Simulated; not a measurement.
**BHLYP/cc-pVTZ run of LiH (SMILES [LiH])**

What is the electronic atomisation energy of LiH at BHLYP/cc-pVTZ? 

The results are computed with an electronic-structure code.

37 further runs of the same task are left out: 37 set aside as unsound or not needed.

### Step 1. The structure to begin with

The species is LiH (2 atoms), meant as a singlet with charge 0. SMILES: `[LiH]`. Geometry: the measured bond length.

Bond lengths: Li1–H2 1.596 Å.

### Step 2. A single-point energy at BHLYP/cc-pVTZ

Input file in.yaml:

```yaml
crystal:
  periodic: [false, false, false]
  atoms:
    - symbol: Li
      position_ang: [0.000000, 0.000000, 0.000000]
    - symbol: H
      position_ang: [0.000000, 0.000000, 1.595700]
basis:
  gaussian:
    orbitals: cc-pVTZ
hamiltonian:
  xc: {name: BHLYP}
output: {orbitals: {seedname: orbitals}}
accuracy: high
```

Launch:

```console
$ dft run in.yaml --threads 1 --pin off --max-ram 3480MiB --events-out events.jsonl --progress --plain --runs-dir runs
```

Log:

```text
Warning: RAYON_NUM_THREADS=1 ignored (pool sized by the plan → 1); use --threads N
Functional definition: BHLYP
  name "BHLYP"
  parameter a = 0.5
  exchange = (1 - a)*b88_x + a*exact_x
  correlation = lyp_c
540 factors; integrals over basis functions are off by at most 2.9e-9 eV
mean field evaluation 1: about -219.1427 eV, gradient 1.0e1 eV
mean field evaluation 2: about -219.6357 eV, gradient 2.3e0 eV
mean field evaluation 4: about -219.6645 eV, gradient 1.3e-1 eV
mean field evaluation 8: about -219.6638 eV, gradient 8.3e-3 eV
mean field evaluation 16: about -219.6638 eV, gradient 1.5e-7 eV
mean field -219.66381749 eV, -8.0724963994 hartree, gradient 1.4e-8 eV, S^2 0.000000; 0 other end points of the search recorded, 0 dependent functions left out
reference -219.66383701 eV, -8.0724971167 hartree; 2, 2 occupied and 42, 42 virtual orbitals, 540 factors
Total energy: -219.66383701 eV, -8.0724971167 hartree
```

Run time: 0.71 s. Hardware: 1 thread of Intel Xeon Platinum 8488C (Sapphire Rapids), shared host.

### Step 3. The H atom, same level

Input file molecule.yaml:

```yaml
crystal:
  periodic: [false, false, false]
  atoms:
    - {symbol: H, position_ang: [0.000000, 0.000000, 0.000000]}
basis:
  gaussian:
    orbitals: cc-pVTZ
magnetization:
  spin_polarized: true
  initial_magnetization: 1
hamiltonian:
  xc: {name: BHLYP}
accuracy: high
```

Run the same way, it converges to -0.49855 Eh (log not shown).

### Step 4. The Li atom, same level

Input file job.yaml:

```yaml
crystal:
  periodic: [false, false, false]
  atoms:
    - {symbol: Li, position_ang: [0.000000, 0.000000, 0.000000]}
basis:
  gaussian: {orbitals: cc-pVTZ}
accuracy: high
magnetization: {spin_polarized: true, initial_magnetization: 1}
hamiltonian: {xc: {name: BHLYP}}
```

Run the same way, it converges to -7.48348 Eh (log not shown).

### Step 5. Outcome

Level: BHLYP/cc-pVTZ.

| quantity | value |
| --- | --- |
| molecule: total energy | -8.07250 Eh |
| molecule: HOMO energy | -6.52 eV |
| molecule: LUMO energy | -0.85 eV |
| molecule: HOMO–LUMO gap | 5.66 eV |
| H atom: total energy | -0.49855 Eh |
| H atom: ⟨S²⟩ | 0.750 |
| Li atom: total energy | -7.48348 Eh |
| Li atom: ⟨S²⟩ | 0.750 |
| electronic atomisation energy | 2.462 eV |

Taking the molecule apart into free atoms costs 2.46 eV (238 kJ/mol), before zero-point energy and without spin-orbit coupling.
